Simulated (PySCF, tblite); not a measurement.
# C5H6F2GeO: geometry, infrared bands and NMR shifts

What infrared bands and NMR shifts should C5H6F2GeO (`FC[C]1=COC(F)=[CH][GeH2]1`) show?

The runs use tblite 0.8.0 and PySCF 2.14.0, with density-fitted response routines of our own; the level of theory stands in each step. All values are computed, except where a source is named. Atoms are numbered from 0 throughout.

## Step 1: The starting structure

15 atoms, charge 0, multiplicity 1; geometry from: force field or distance geometry start.

Bonds of the start (Å): F0–C1 1.39, C1–C2 1.47, C2–C3 1.31, C3–O4 1.36, O4–C5 1.36, C5–F6 1.37, C5–C7 1.32, C7–Ge8 1.94, Ge8–C2 1.92, C1–H9 1.10, C1–H10 1.11, C3–H11 1.11, C7–H12 1.05, Ge8–H13 1.52, Ge8–H14 1.56.

## Step 2: Optimising the geometry with GFN2-xTB

What the job is given:

```
{"job": {"kind": "relax", "xc": "GFN2-xTB", "basis": "xTB"}, "charge": 0, "multiplicity": 1}
F     -2.737500    -0.633800     1.139700
C     -2.180600    -0.587000    -0.134300
C     -0.735700    -0.333700    -0.112400
C      0.073500    -1.209800    -0.642900
O      1.426400    -1.154800    -0.710900
C      2.249600    -0.152300    -0.286400
F      3.590300    -0.321300    -0.489700
C      1.897100     0.968000     0.314900
Ge     0.007700     1.276700     0.634100
H     -2.433000    -1.558800    -0.584600
H     -2.668700     0.264500    -0.658500
H     -0.408400    -2.121000    -1.046200
H      2.638200     1.654800     0.604400
H     -0.277500     1.391500     2.125800
H     -0.445800     2.524900    -0.175100
```

The run is started by

```sh
$ OMP_NUM_THREADS=1 python probes_run.py task.json out
```

One launch serves the whole session: the jobs run in the order shown.

Output:

```text
step      E/eV     max force
  0    -793.39387    1.614
  1    -793.53358    1.168
  2    -793.64170    0.743
  3    -793.69725    0.661
  4    -793.74320    0.620
  5    -793.76621    0.327
  6    -793.78060    0.248
  7    -793.78999    0.210
  8    -793.79627    0.220
  9    -793.80077    0.168
 10    -793.80440    0.162
 11    -793.80687    0.135
 12    -793.80902    0.141
 13    -793.81129    0.156
 14    -793.81313    0.136
 15    -793.81434    0.092
 16    -793.81508    0.088
 17    -793.81576    0.104
 18    -793.81662    0.105
 19    -793.81768    0.090
 20    -793.81886    0.105
 21    -793.81999    0.104
 22    -793.82107    0.116
 23    -793.82219    0.104
 24    -793.82349    0.113
 25    -793.82494    0.126
 26    -793.82620    0.102
 27    -793.82705    0.066
 28    -793.82775    0.095
 29    -793.82871    0.118
 30    -793.82985    0.091
 31    -793.83088    0.088
 32    -793.83165    0.071
 33    -793.83238    0.104
 34    -793.83334    0.121
 35    -793.83475    0.102
 36    -793.83651    0.101
 37    -793.83807    0.132
 38    -793.83946    0.158
 39    -793.84124    0.190
 40    -793.84160    0.189
 41    -793.84538    0.179
 42    -793.84795    0.165
 43    -793.85113    0.188
 44    -793.85338    0.122
 45    -793.85551    0.192
 46    -793.85802    0.117
 47    -793.86006    0.137
 48    -793.86235    0.120
 49    -793.86390    0.097
 50    -793.86549    0.116
 51    -793.86670    0.113
 52    -793.86260    0.414
 53    -793.86791    0.052
 54    -793.86833    0.051
 55    -793.86912    0.119
 56    -793.86963    0.064
 57    -793.87027    0.052
 58    -793.87133    0.039
 59    -793.87169    0.089
 60    -793.87206    0.051
 61    -793.87266    0.049
 62    -793.87307    0.042
 63    -793.87318    0.049
 64    -793.87328    0.041
 65    -793.87344    0.038
 66    -793.87386    0.048
 67    -793.87405    0.035
 68    -793.87418    0.023
 69    -793.87427    0.022
 70    -793.87437    0.033
 71    -793.87446    0.033
 72    -793.87453    0.024
 73    -793.87456    0.013
 74    -793.87458    0.014
 75    -793.87459    0.013
 76    -793.87461    0.012
 77    -793.87462    0.006
```

Relaxation path: (not every step is listed)

| step | energy from step 0 (eV) | largest force (eV/Å) |
| --- | --- | --- |
| 0 | 0.0000 | 1.6135 |
| 1 | -0.1397 | 1.1679 |
| 2 | -0.2478 | 0.7428 |
| 3 | -0.3034 | 0.6606 |
| 4 | -0.3493 | 0.6200 |
| 5 | -0.3723 | 0.3266 |
| 6 | -0.3867 | 0.2485 |
| 7 | -0.3961 | 0.2096 |
| 8 | -0.4024 | 0.2200 |
| 14 | -0.4193 | 0.1364 |
| 20 | -0.4250 | 0.1048 |
| 26 | -0.4323 | 0.1016 |
| 32 | -0.4378 | 0.0714 |
| 38 | -0.4456 | 0.1579 |
| 44 | -0.4595 | 0.1221 |
| 50 | -0.4716 | 0.1158 |
| 56 | -0.4758 | 0.0640 |
| 62 | -0.4792 | 0.0424 |
| 68 | -0.4803 | 0.0234 |
| 72 | -0.4807 | 0.0238 |
| 73 | -0.4807 | 0.0129 |
| 74 | -0.4807 | 0.0145 |
| 75 | -0.4807 | 0.0130 |
| 76 | -0.4807 | 0.0122 |
| 77 | -0.4808 | 0.0059 |

Distances of close pairs at the start and the end, largest changes first:

| bond | before (Å) | after (Å) | change (Å) |
| --- | --- | --- | --- |
| Ge8–H14 | 1.555 | 1.500 | -0.055 |
| C1–C2 | 1.467 | 1.495 | +0.028 |
| C7–H12 | 1.051 | 1.077 | +0.026 |
| O4–C5 | 1.365 | 1.339 | -0.026 |
| C2–C3 | 1.305 | 1.330 | +0.025 |
| C2–Ge8 | 1.924 | 1.948 | +0.023 |
| Ge8–H13 | 1.523 | 1.500 | -0.023 |
| C3–H11 | 1.107 | 1.085 | -0.022 |

The end geometry stands in the next job.

## Step 3: Harmonic vibrations with GFN2-xTB

What the job is given:

```
{"job": {"kind": "ir", "xc": "GFN2-xTB", "basis": "xTB"}, "charge": 0, "multiplicity": 1}
F     -2.722440     0.428184     0.640536
C     -2.168000    -0.569120    -0.137395
C     -0.688517    -0.356026    -0.152988
C      0.132180    -1.197938    -0.775779
O      1.482723    -1.122413    -0.875480
C      2.195052    -0.127135    -0.331762
F      3.489514    -0.351718    -0.635718
C      1.843126     0.933515     0.384930
Ge    -0.024469     1.212466     0.791891
H     -2.456969    -1.522514     0.317029
H     -2.617820    -0.478410    -1.132004
H     -0.212956    -2.081649    -1.302343
H      2.640225     1.586149     0.699006
H     -0.326959     1.162857     2.260352
H     -0.569105     2.491742     0.227816
```

Output:

```text
mode    cm-1     km/mol
  1      31.9      8.89
  2      76.2      0.63
  3     149.8     10.54
  4     166.5      0.28
  5     245.3     14.87
  6     282.4      0.65
  7     324.6      1.10
  8     342.1      5.65
  9     354.2      6.70
 10     481.5     40.61
 11     484.6     74.96
 12     527.7     23.40
 13     568.4     48.78
 14     579.4      4.71
 15     613.6     38.13
 16     680.3     71.12
 17     739.2     10.29
 18     784.6     36.72
 19     840.1     12.16
 20     849.6    190.55
 21     918.8     89.88
 22     956.5      0.57
 23    1009.8     72.45
 24    1066.6    129.84
 25    1141.4     16.52
 26    1155.3     80.64
 27    1182.0      3.69
 28    1233.6    251.54
 29    1278.3     21.87
 30    1304.6      1.68
 31    1424.5      1.84
 32    1660.3     79.03
 33    1675.8    394.56
 34    1984.0    220.74
 35    2013.7    440.95
 36    2924.4     22.21
 37    2934.6     24.19
 38    3024.3     29.39
 39    3101.5      8.39
```

Which atoms move in the most intense modes:

| cm⁻¹ | km/mol | atoms |
| --- | --- | --- |
| 850 | 190.6 | H14 49 %, H13 49 % |
| 919 | 89.9 | O4 33 %, C7 23 %, H12 13 % |
| 1067 | 129.8 | C5 43 %, F6 23 %, H12 18 % |
| 1155 | 80.6 | O4 30 %, H12 24 %, C3 24 % |
| 1234 | 251.5 | C5 28 %, H12 25 %, O4 15 % |
| 1676 | 394.6 | C5 32 %, C3 23 %, C2 22 %, C7 20 % |
| 1984 | 220.7 | H14 54 %, H13 45 % |
| 2014 | 440.9 | H13 54 %, H14 45 % |

## Step 4: NMR shieldings: PBE0/pcSseg-1

The job, as its differences from that of step 3:

```diff
@@ -1,2 +1,2 @@
-{"job": {"kind": "ir", "xc": "GFN2-xTB", "basis": "xTB"}, "charge": 0, "multiplicity": 1}
+{"job": {"kind": "nmr", "xc": "PBE0", "basis": "pcSseg-1"}, "charge": 0, "multiplicity": 1}
 F     -2.722440     0.428184     0.640536
```

Level: GIAO PBE0/pcSseg-1 NMR shielding, non-relativistic, gas phase.

Output:

```text
coarse grid: 63928 points
cycle   1  E = -2544.8272839236  dE =  8.907e-01  |g| = 1.144e+00  |ddm| = 3.823e+00
cycle   2  E = -2544.7267754970  dE =  1.005e-01  |g| = 1.349e+00  |ddm| = 1.329e+00
cycle   3  E = -2544.9702217605  dE = -2.434e-01  |g| = 1.603e-01  |ddm| = 8.456e-01
cycle   4  E = -2544.9741060341  dE = -3.884e-03  |g| = 8.510e-02  |ddm| = 1.769e-01
cycle   5  E = -2544.9754153963  dE = -1.309e-03  |g| = 2.006e-02  |ddm| = 7.809e-02
cycle   6  E = -2544.9754897385  dE = -7.434e-05  |g| = 6.048e-03  |ddm| = 1.889e-02
cycle   7  E = -2544.9754963064  dE = -6.568e-06  |g| = 1.181e-03  |ddm| = 5.007e-03
final grid: 135728 points
cycle   8  E = -2544.9755171914  dE =  5.480e-07  |g| = 1.926e-03  |ddm| = 2.876e-03
cycle   9  E = -2544.9755153749  dE =  1.816e-06  |g| = 3.314e-03  |ddm| = 4.247e-03
cycle  10  E = -2544.9755181011  dE = -2.726e-06  |g| = 2.383e-04  |ddm| = 2.733e-03
cycle  11  E = -2544.9755181120  dE = -1.086e-08  |g| = 3.217e-05  |ddm| = 1.850e-04
cycle  12  E = -2544.9755181122  dE = -2.242e-10  |g| = 8.901e-06  |ddm| = 3.549e-05
converged SCF energy = -2544.9755181122

GIAO shielding tensors (ppm)
atom      isotropic    diamagn.    paramagn.     s11        s22        s33       span
  0 F      412.326     473.671     -61.344    341.241    403.422    492.316    151.074
  1 C      101.567     239.282    -137.715     66.250     83.708    154.744     88.494
  2 C       65.061     267.575    -202.515    -26.525     81.610    140.096    166.621
  3 C       38.435     248.453    -210.017    -72.833     85.988    102.152    174.985
  4 O      141.439     396.071    -254.633     32.482    128.682    263.151    230.669
  5 C       17.650     248.530    -230.880    -86.702     55.814     83.837    170.539
  6 F      219.537     472.458    -252.920    130.469    204.479    323.664    193.195
  7 C      118.727     263.448    -144.721     52.229    128.633    175.317    123.088
  8 Ge    1513.183    2753.920   -1240.736   1433.069   1544.344   1562.137    129.068
  9 H       26.194      27.684      -1.489     21.680     26.740     30.163      8.483
 10 H       26.182      27.602      -1.420     21.603     26.722     30.222      8.619
 11 H       24.802      30.779      -5.977     20.788     24.605     29.013      8.225
 12 H       27.284      29.608      -2.323     23.013     28.383     30.458      7.445
 13 H       26.858      28.810      -1.952     20.152     21.727     38.696     18.544
 14 H       26.852      28.819      -1.966     20.174     21.713     38.670     18.496
```

Run time: 78 s. Hardware: 1 thread of Arm Neoverse N1, shared host; peak memory 1 GiB.

Shifts follow as δ = σ(reference) − σ, with reference shieldings (ppm) from runs at the same level and on the same kind of geometry: 1H TMS 31.72, 13C TMS 186.9, 19F CFCl3 170.9, 17O H2O 336.1, 73Ge GeMe4 1331. The references are single molecules in the gas phase, so shifts against H2O, NH3, PH3, H3PO4 or CFCl3 are not on the usual liquid scales and can be off by tens of ppm. Atoms listed in one row are averaged.

| atoms | environment | σ (ppm) | δ (ppm) |
| --- | --- | --- | --- |
| C5 | alkene carbon bearing oxygen | 17.6 | 169.3 |
| C3 | alkene carbon bearing oxygen | 38.4 | 148.5 |
| C2 | β carbon of an enol-ether or enamine type C=C | 65.1 | 121.9 |
| C1 | allylic sp3 CH2 bonded to F | 101.6 | 85.4 |
| C7 | β carbon of an enol-ether or enamine type C=C | 118.7 | 68.2 |
| H11 | hydrogen on an alkene carbon bearing oxygen | 24.80 | 6.92 |
| H9, H10 | hydrogen on an allylic sp3 CH2 bonded to F | 26.19 | 5.53 |
| H13, H14 | hydrogen on a germanium bonded to 2 C, in a 6-membered ring | 26.86 | 4.86 |
| H12 | hydrogen on a β carbon of an enol-ether or enamine type C=C | 27.28 | 4.43 |
| F6 | vinylic fluorine | 219.5 | -48.6 |
| F0 | fluorine on an sp3 carbon | 412.3 | -241.4 |
| O4 | ether oxygen | 141.4 | 194.6 |
| Ge8 | germanium bonded to 2 C, 2 H, in a 6-membered ring | 1513 | -182 |

Charges from the same density, by scheme (e):

| atoms | Mulliken | IAO | Hirshfeld | ESP fit |
| --- | --- | --- | --- | --- |
| F0 | -0.34 | -0.32 | -0.10 | -0.24 |
| C1 | 0.30 | 0.04 | 0.02 | 0.09 |
| C2 | -0.75 | -0.32 | -0.12 | -0.29 |
| C3 | 0.29 | 0.05 | 0.03 | 0.03 |
| O4 | -0.42 | -0.27 | -0.08 | -0.27 |
| C5 | 0.56 | 0.48 | 0.16 | 0.61 |
| F6 | -0.26 | -0.26 | -0.09 | -0.21 |
| C7 | -0.57 | -0.54 | -0.20 | -0.78 |
| Ge8 | 0.72 | 0.67 | 0.32 | 0.67 |

Mayer bond orders: F0–C1 0.87, C1–C2 1.03, C2–C3 1.78, C3–O4 0.98, O4–C5 1.04, C5–F6 0.97, C5–C7 1.78, C7–Ge8 0.85, Ge8–C2 0.78.

Ring of atoms C2, C3, O4, C5, C7, Ge8: NICS(0) -1.5, NICS(1) -1.8, NICS(1)zz 1.4 ppm (means of both faces).

The fields below are evaluated on a grid from the run's orbitals.

Frontier orbitals at PBE0/pcSseg-1, with the share of their density that lies nearest to each atom:

| orbital | energy (eV) | lies on |
| --- | --- | --- |
| HOMO | -6.94 | C7 24 %; C2 18 %; O4 16 % |
| LUMO | -0.56 | C2, C3 about 26 % each; C7 10 %; C5 8 % |

ELF in a plane through or near 11 of the atoms.

Ten even steps from ' ' (0.00) to '@' (1.00):
```
                                                        
                                                        
                                                        
                                                        
                        ..::::..                        
          ..++++..  ..::::::--::    ..::..              
          %%@@@@##------::++::::  ..**##**==..          
        --@@@@@@@@**%%++==::==..  --%%**##%%==          
          ==%%@@**%%--%%::..--##::..**####**::          
              --++==++++::==@@##****--++==..            
        --++--::==--++..  ::--%%==@@..==**::            
      ..**%%%%##::##====..==%%++++##--****--            
      ..**%%::##==++##==%%::--++::  ..::::..            
        --##%%**  ==%%++##==%%@@##..                    
        ..--++::  ==%%%%==::@@@@@@**                    
                  --++==    @@@@@@##                    
                    ..      %%@@%%::                    
                                                        
                                                        
                                                        
```
The map spans 11.9 Å across and 10.0 Å up, centred on the molecule. Atoms in the plane (x, y in Å): F0 (2.6, 1.2), C1 (2.2, -0.2), C2 (0.7, -0.3), C3 (0.1, -1.4), O4 (-1.2, -1.6), C5 (-2.1, -0.7), F6 (-3.3, -1.2), C7 (-2.0, 0.7), Ge8 (-0.2, 1.4), H11 (0.6, -2.4), H12 (-2.9, 1.2).

On the surface of density 0.002 e/bohr³ the electrostatic potential runs from -0.81 V near F0 to 1.51 V near H11.

## Step 5: Outcome

| quantity | value |
| --- | --- |
| strongest single infrared mode (GFN2-xTB) | 2014 cm⁻¹, 441 km/mol |
| zero-point energy (GFN2-xTB) | 58.8 kcal/mol |
| 13C shifts against TMS (PBE0/pcSseg-1) | 169.3, 148.5, 121.9, 85.4, 68.2 ppm |
| 1H shifts against TMS (PBE0/pcSseg-1, means over atoms taken as alike) | 6.92, 5.53, 4.86, 4.43 ppm |
| 19F shifts against CFCl3 (PBE0/pcSseg-1) | -48.6, -241.4 ppm |
| 17O shifts against H2O (PBE0/pcSseg-1) | 194.6 ppm |
| 73Ge shifts against GeMe4 (PBE0/pcSseg-1) | -182 ppm |
| surface potential, least and greatest | -0.81 V and 1.51 V |

The optimisation took 77 steps and gained 0.481 eV; among the close pairs (by a distance rule), Ge8–H14 changed most, from 1.555 to 1.500 Å. All 39 modes are real, so the xTB geometry is a minimum. The strongest single mode, at 2014 cm⁻¹, moves mainly H13 and H14. GFN2-xTB is a fitted tight-binding method: band positions and strengths are rough. Its intensities can rank the bands wrongly. At PBE0/pcSseg-1: The largest span, 231 ppm, is at O4, where the paramagnetic term is -255 ppm. By nearest atom (PBE0/pcSseg-1), the HOMO sits on C7 24 %; C2 18 % and the LUMO on C2, C3 about 26 % each; C7 10 %. Spin-orbit coupling is left out, which matters for shieldings and couplings at and beside the heavy atoms.
